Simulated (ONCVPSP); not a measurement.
**An ONCV potential for phosphorus, from input to tests**

Task: generate the file, and judge it by its errors in other configurations, its logarithmic derivatives, its ghosts and its cutoff.

Program: ONCVPSP 4.0.1.1 (patched build). Reference atom: PBE, scalar-relativistic, spherical and spin-unpolarised. All values are calculated.

**1. Starting point**

Typed settings, in words:

| Property | Result |
| --- | --- |
| element | phosphorus (P, Z = 15) |
| type | optimised norm-conserving Vanderbilt (ONCV) |
| frozen core | [Ne] |
| valence charge | 5 |
| reference configuration | 3s2 3p3 |
| partial waves | 3s: rc 1.55 bohr, ncon 3, nbas 6, qcut 3.9 1/bohr, 1 projector; 3p: rc 1.25 bohr, ncon 4, nbas 8, qcut 7.1 1/bohr, 2 projectors, debl 2.3 Ha; d scattering state at 0.08 Ha: rc 1.25 bohr, ncon 5, nbas 9, qcut 9.1 1/bohr, local |
| local potential | the d channel |
| core correction | not asked for |

An earlier all-electron run gives the scale for the radii.

All-electron outer shells of the reference configuration (PBE, scalar-relativistic, ld1.x):

```csv
shell,level (eV),outermost node (bohr),outermost maximum (bohr)
2s,-173.99,0.14,0.42
2p,-124.49,–,0.36
3s,-13.97,0.65,1.58
3p,-5.51,0.64,1.83
```

**2. The generation run**

P.dat

```
# ATOM AND REFERENCE CONFIGURATION
# atsym  z   nc   nv     iexc    psfile
  P 15.00    3    2        4      upf
#
#   n    l    f
    1    0    2.00
    2    0    2.00
    2    1    6.00
    3    0    2.00
    3    1    3.00
#
# PSEUDOPOTENTIAL AND OPTIMIZATION
# lmax
    2
#
#   l,   rc,      ep,       ncon, nbas, qcut
    0    1.55    0.00    3    6    3.90
    1    1.25    0.00    4    8    7.10
    2    1.25    0.08    5    9    9.10
#
# LOCAL POTENTIAL
# lloc, lpopt,  rc(5),   dvloc0
    2    5    1.25    0.00
#
# VANDERBILT-KLEINMAN-BYLANDER PROJECTORs
# l, nproj, debl
    0    1    1.60
    1    2    2.30
    2    0    1.90
#
# MODEL CORE CHARGE
# icmod, fcfact, rcfact
    0    0.00    0.00
#
# LOG DERIVATIVE ANALYSIS
# epsh1, epsh2, depsh
   -2.00    5.00    0.02
#
# OUTPUT GRID
# rlmax, drl
    6.00    0.01
#
# TEST CONFIGURATIONS
# ncnf
    4
# nvcnf
#   n    l    f
    2
    3    0    2.00
    3    1    2.00
#
    2
    3    0    2.00
    3    1    1.00
#
    2
    3    0    2.00
    3    1    0.00
#
    2
    3    0    1.00
    3    1    3.00
#
```

Run with:

```console
$ oncvpsp.x < P.dat > P.out
```

The output, P.out (without the consistency checks and plot data):

```text
ONCVPSP  (Optimized Norm-Conservinng Vanderbilt PSeudopotential)
scalar-relativistic version 4.0.1.1, modified

#   n    l    f        energy (Ha)
    1    0    2.00    -7.6591891E+01
    2    0    2.00    -6.3940627E+00
    2    1    6.00    -4.5750485E+00
    3    0    2.00    -5.1336413E-01
    3    1    3.00    -2.0237180E-01

Reference configufation results
  iterations    26
  all-electron total energy (Ha)   -3.41902143D+02

Begin loop to  construct optimized pseudo wave functions
and semi-local pseudopoentials for all angular momenta

Calculating optimized projector #   1

 for l=   0

    Fraction of norm inside rc  0.351201
    Optimizing pswf for qcut=   3.91 a_B^-1,  ecut=   7.64 Ha
    Residual kinetic energy error=  3.26D-03 Ha

    Energy error per electron        Cutoff
         Ha          eV             Ha
         0.01000     0.27211        6.02
         0.00100     0.02721       15.67
         0.00010     0.00272       37.13
         0.00001     0.00027       74.77

   Wellstate for l =  1  n =  4
     eigenvalue =   2.0976
     asymptotic potential =   2.5976
     half-point radius =  2.4451

Calculating optimized projector #   1

 for l=   1

    Fraction of norm inside rc  0.101087
    Optimizing pswf for qcut=   7.09 a_B^-1,  ecut=  25.12 Ha
    Residual kinetic energy error=  9.63D-04 Ha

    Energy error per electron        Cutoff
         Ha          eV             Ha
         0.01000     0.27211        3.61
         0.00100     0.02721       25.00
         0.00010     0.00272      118.32
         0.00001     0.00027      141.58

Calculating optimized projector #   2

 for l=   1

    Fraction of norm inside rc  0.161036
    Optimizing pswf for qcut=   7.09 a_B^-1,  ecut=  25.12 Ha
    Residual kinetic energy error=  3.48D-02 Ha

    Energy error per electron        Cutoff
         Ha          eV             Ha
         0.01000     0.27211       37.75
         0.00100     0.02721      158.77
         0.00010     0.00272      183.91
         0.00001     0.00027      270.28

   Wellstate for l =  2  n =  3
     eigenvalue =   0.0800
     asymptotic potential =   0.5800
     half-point radius = 16.8578

Calculating optimized projector #   1

 for l=   2

    Fraction of norm inside rc  0.006596
    Optimizing pswf for qcut=   9.09 a_B^-1,  ecut=  41.35 Ha
    Residual kinetic energy error=  2.82D-06 Ha

    Energy error per electron        Cutoff
         Ha          eV             Ha
         0.01000     0.27211        3.88
         0.00100     0.02721       14.37
         0.00010     0.00272       26.74
         0.00001     0.00027       36.40

Construct Vanderbilt / Kleinmman-Bylander projectors

B matrix Hermiticity error, ll=   1
   1   2    1.0555E-04

  Orthonormal projector coefficients -1.8659E+01  3.3487E+00

Pseudoatom total energy   -6.404086

Diagnostic tests using Vanderbilt-Kleinman-Bylander pseudopotentials
  1 or more projectors used as specified by nproj input data

   l    rcore       rmatch      e in        delta e   norm test  slope test

   0   1.5539967   1.6011794  -0.5133641   0.0000364   1.0000047   1.0022035

   1   1.2529184   1.2909597  -0.2023718   0.0000074   1.0000488   1.0000403
run_diag: lschvkbbe ERROR   2   2   1  60  2.09762821E+00  1.83786539E+00
   1   1.2529184   1.2909597   2.0976282  -0.2597628   0.0115164   0.0153829

   2   1.2529184   1.2909597   0.0800000   0.0000102   1.0000014   1.0000014

 Testing for bound ghosts
   n   l    E NL Schr. Eq   E Basis Diag.   E Cutoff

   1   0       -0.513328       -0.505874     31.26

       1                       -2.752256    190.79  WARNING - GHOST(-)
   2   1       -0.202364       -0.110678    190.79

 Testing for highly-localized positive-energy ghosts
       l    <radius>/rc     E Basis Diag.   E Cutoff

       0        0.345785        0.009180     31.26  WARNING - GHOST(+)

Test configuration 0

   n   l     f        eae           eps        diff
   1   0  2.0000  -76.59189075
   2   0  2.0000   -6.39406272
   2   1  6.0000   -4.57504848
   3   0  2.0000   -0.51336413   -0.51332776    3.64D-05
   3   1  3.0000   -0.20237180   -0.20236441    7.39D-06

    Total energies and differences
      AE_ref= -3.41902143D+02  AE_tst= -3.41902143D+02  dif=  0.00D+00
      PS_ref= -6.40408633D+00  PS_tst= -6.40408633D+00  dif= -3.55D-15
      PSP excitation error=  3.55D-15

Test configuration 1

   n   l     f        eae           eps        diff
   1   0  2.0000  -76.99054902
   2   0  2.0000   -6.78485345
   2   1  6.0000   -4.96658816
   3   0  2.0000   -0.85579034   -0.85387118    1.92D-03
   3   1  2.0000   -0.52239719   -0.52048684    1.91D-03

    Total energies and differences
      AE_ref= -3.41902143D+02  AE_tst= -3.41544589D+02  dif=  3.58D-01
      PS_ref= -6.40408633D+00  PS_tst= -6.04703904D+00  dif=  3.57D-01
      PSP excitation error=  5.06D-04

Test configuration 2

   n   l     f        eae           eps        diff
   1   0  2.0000  -77.48150135
   2   0  2.0000   -7.25895834
   2   1  6.0000   -5.44219278
   3   0  2.0000   -1.24787342   -1.23537161    1.25D-02
   3   1  1.0000   -0.89209700   -0.87853852    1.36D-02

    Total energies and differences
      AE_ref= -3.41902143D+02  AE_tst= -3.40840950D+02  dif=  1.06D+00
      PS_ref= -6.40408633D+00  PS_tst= -5.34896710D+00  dif=  1.06D+00
      PSP excitation error=  6.07D-03

Test configuration 3

   n   l     f        eae           eps        diff
   1   0  2.0000  -78.05541584
   2   0  2.0000   -7.80532563
   2   1  6.0000   -5.99094681
   3   0  2.0000   -1.67625132   -1.63057225    4.57D-02

    Total energies and differences
      AE_ref= -3.41902143D+02  AE_tst= -3.39748055D+02  dif=  2.15D+00
      PS_ref= -6.40408633D+00  PS_tst= -4.28551636D+00  dif=  2.12D+00
      PSP excitation error=  3.55D-02

Test configuration 4

   n   l     f        eae           eps        diff
   1   0  2.0000  -77.04632613
   2   0  2.0000   -6.83943225
   2   1  6.0000   -5.02065518
   3   0  1.0000   -0.88118621   -0.88071464    4.72D-04
   3   1  3.0000   -0.54429044   -0.54369208    5.98D-04

    Total energies and differences
      AE_ref= -3.41902143D+02  AE_tst= -3.41209421D+02  dif=  6.93D-01
      PS_ref= -6.40408633D+00  PS_tst= -5.71166199D+00  dif=  6.92D-01
      PSP excitation error=  2.97D-04
```

Wall time 3.9 s (1 thread of Neoverse-N1, shared host).

Partial waves on a coarse radial grid (AE all-electron, PS pseudo):

| r (bohr) | 3s AE | 3s PS | 3p AE | 3p PS |
| --- | --- | --- | --- | --- |
| 0.078 | 0.1706 | 0.0226 | -0.0930 | 0.0046 |
| 0.155 | -0.0542 | 0.0466 | -0.2142 | 0.0183 |
| 0.232 | -0.2604 | 0.0737 | -0.2833 | 0.0413 |
| 0.310 | -0.3628 | 0.1052 | -0.2945 | 0.0718 |
| 0.388 | -0.3652 | 0.1412 | -0.2596 | 0.1062 |
| 0.465 | -0.2983 | 0.1810 | -0.1955 | 0.1411 |
| 0.542 | -0.1899 | 0.2245 | -0.1143 | 0.1765 |
| 0.620 | -0.0597 | 0.2720 | -0.0241 | 0.2140 |
| 0.698 | 0.0760 | 0.3223 | 0.0676 | 0.2530 |
| 0.775 | 0.2054 | 0.3745 | 0.1554 | 0.2912 |
| 0.852 | 0.3245 | 0.4288 | 0.2377 | 0.3275 |
| 0.930 | 0.4314 | 0.4855 | 0.3142 | 0.3638 |
| 1.008 | 0.5232 | 0.5430 | 0.3827 | 0.4035 |
| 1.085 | 0.5990 | 0.5990 | 0.4427 | 0.4482 |
| 1.162 | 0.6607 | 0.6521 | 0.4951 | 0.4956 |
| 1.240 | 0.7099 | 0.7002 | 0.5407 | 0.5406 |
| 1.318 | 0.7464 | 0.7398 | 0.5789 | 0.5789 |
| 1.395 | 0.7714 | 0.7685 | 0.6098 | 0.6098 |
| 1.472 | 0.7863 | 0.7858 | 0.6343 | 0.6343 |
| 1.550 | 0.7927 | 0.7927 | 0.6532 | 0.6532 |
| 1.628 | 0.7915 | 0.7915 | 0.6667 | 0.6667 |
| 1.705 | 0.7841 | 0.7841 | 0.6753 | 0.6752 |
| 1.782 | 0.7714 | 0.7714 | 0.6796 | 0.6796 |
| 1.860 | 0.7543 | 0.7543 | 0.6803 | 0.6803 |
| 1.938 | 0.7337 | 0.7337 | 0.6776 | 0.6776 |
| 2.015 | 0.7107 | 0.7107 | 0.6722 | 0.6722 |

**3. The configuration tests of the same run**

Energies count from the reference configuration 3s2 3p3; the error is all-electron less pseudo.

| valence configuration | charge | ΔE all-electron (eV) | error AE − PS (meV) |
| --- | --- | --- | --- |
| 3s2 3p2 | +1 | 9.730 | +14 |
| 3s2 3p1 | +2 | 28.876 | +165 |
| 3s2 3p0 | +3 | 58.615 | +966 |
| 3s1 3p3 | +1 | 18.850 | +8.1 |

**4. Logarithmic derivatives**

Taken from the files of the generation run. The phase is arctan(r·R′/R) of the radial function R, unwrapped, with energies in Ha. A pole is an energy at which the radial function vanishes at the test radius. The pseudo phase is shifted by a multiple of π to meet the all-electron one at the reference energy. Levels narrower than the energy grid can be missing from the poles. The last column is the largest difference on the grid between −0.5 and +0.5 Ha.

```tsv
channel	radius (bohr)	reference (Ha)	poles AE	poles PS	window around the reference with phases within 0.05 rad (Ha)	largest difference near zero (rad)
s	1.57	-0.51	2.37	-0.00, 2.78	below -0.1	3.083
p	1.27	-0.20	none	none	the whole range	0.001
d	1.27	0.08	4.62	4.79	the whole range	0.000
```

Phases (rad) along the scan:

| E (Ha) | s AE | s PS | d AE | d PS |
| --- | --- | --- | --- | --- |
| -1.98 | 0.778 | 0.743 | 1.022 | 1.022 |
| -1.62 | 0.535 | 0.494 | 0.959 | 0.960 |
| -1.26 | 0.149 | 0.113 | 0.877 | 0.878 |
| -0.90 | -0.341 | -0.356 | 0.768 | 0.768 |
| -0.54 | -0.758 | -0.758 | 0.617 | 0.617 |
| -0.18 | -1.028 | -1.054 | 0.405 | 0.405 |
| 0.18 | -1.197 | -4.246 | 0.121 | 0.121 |
| 0.54 | -1.308 | -4.402 | -0.217 | -0.217 |
| 0.90 | -1.387 | -4.489 | -0.546 | -0.544 |
| 1.26 | -1.446 | -4.552 | -0.810 | -0.807 |
| 1.62 | -1.494 | -4.600 | -1.004 | -1.000 |
| 1.98 | -1.533 | -4.640 | -1.144 | -1.140 |
| 2.34 | -1.568 | -4.675 | -1.248 | -1.242 |
| 2.70 | -1.601 | -4.706 | -1.327 | -1.320 |
| 3.06 | -1.632 | -4.734 | -1.390 | -1.382 |
| 3.42 | -1.664 | -4.763 | -1.441 | -1.433 |
| 3.78 | -1.698 | -4.791 | -1.485 | -1.475 |
| 4.14 | -1.736 | -4.822 | -1.524 | -1.512 |
| 4.50 | -1.782 | -4.857 | -1.559 | -1.546 |
| 4.86 | -1.841 | -4.899 | -1.593 | -1.576 |

**5. Convergence and ghost test**

Read off the output, the cutoffs (Ha) at which the residual kinetic energy of the hardest occupied pseudo-wave falls to 1 and 0.1 mHa per electron: 25 Ha and 118 Ha.

The program's own ghost test: GHOST(-) flagged for p at -74.9 eV; GHOST(+) flagged for s at 0.25 eV.

Cutoff (Ha) at which the first wave of each channel reaches a given error (Ha per electron):

| error | s | p | d |
| --- | --- | --- | --- |
| 1.0e-02 | 6.0 | 3.6 | 3.9 |
| 3.2e-03 | 7.7 | 17.7 | 8.2 |
| 1.0e-03 | 15.7 | 25.0 | 14.4 |
| 3.2e-04 | 31.2 | 72.8 | 20.9 |
| 1.0e-04 | 37.1 | 118.3 | 26.7 |
| 3.2e-05 | 53.0 | 130.3 | 31.9 |
| 1.0e-05 | 74.8 | 141.6 | 36.4 |

**6. Results**

| quantity | value |
| --- | --- |
| cutoffs for 1 and 0.1 mHa per electron, occupied waves | 25 Ha and 118 Ha |
| bound ghosts | p at -74.89 eV |
| GHOST(+) flags | s at 0 eV |
| largest test error (AE − PS) | +966 meV, for 3s2 3p0 |
| largest phase difference near zero energy, channels read | 3.083 rad |

A bound ghost (p) makes it unfit for use: electrons can fall into a state that the atom doesn't have. The worst unpolarised test, 3s2 3p0, is off by 966 meV on 58.6 eV; by total energies transferability rates as poor. That test lies far up in energy; among those under 40 eV, nearer to bonding, the largest error is 165 meV. It counts as of middling hardness, with 25 Ha needed at the looser tolerance. The tighter tolerance needs 118 Ha, and converged work needs a cutoff nearer that. At the looser tolerance the 3p wave is the slowest; 3s needs 16 Ha. Near zero energy the largest phase difference among the channels read is 3.08 rad, in the s channel. A step near π is an extra or missing state, not a misfit of shape. The pseudo curves have a pole with no partner nearby in the atom's: s at -0.00 Ha. The program also flags highly localised states, GHOST(+) (s). All of this concerns the isolated atom, not yet a solid.
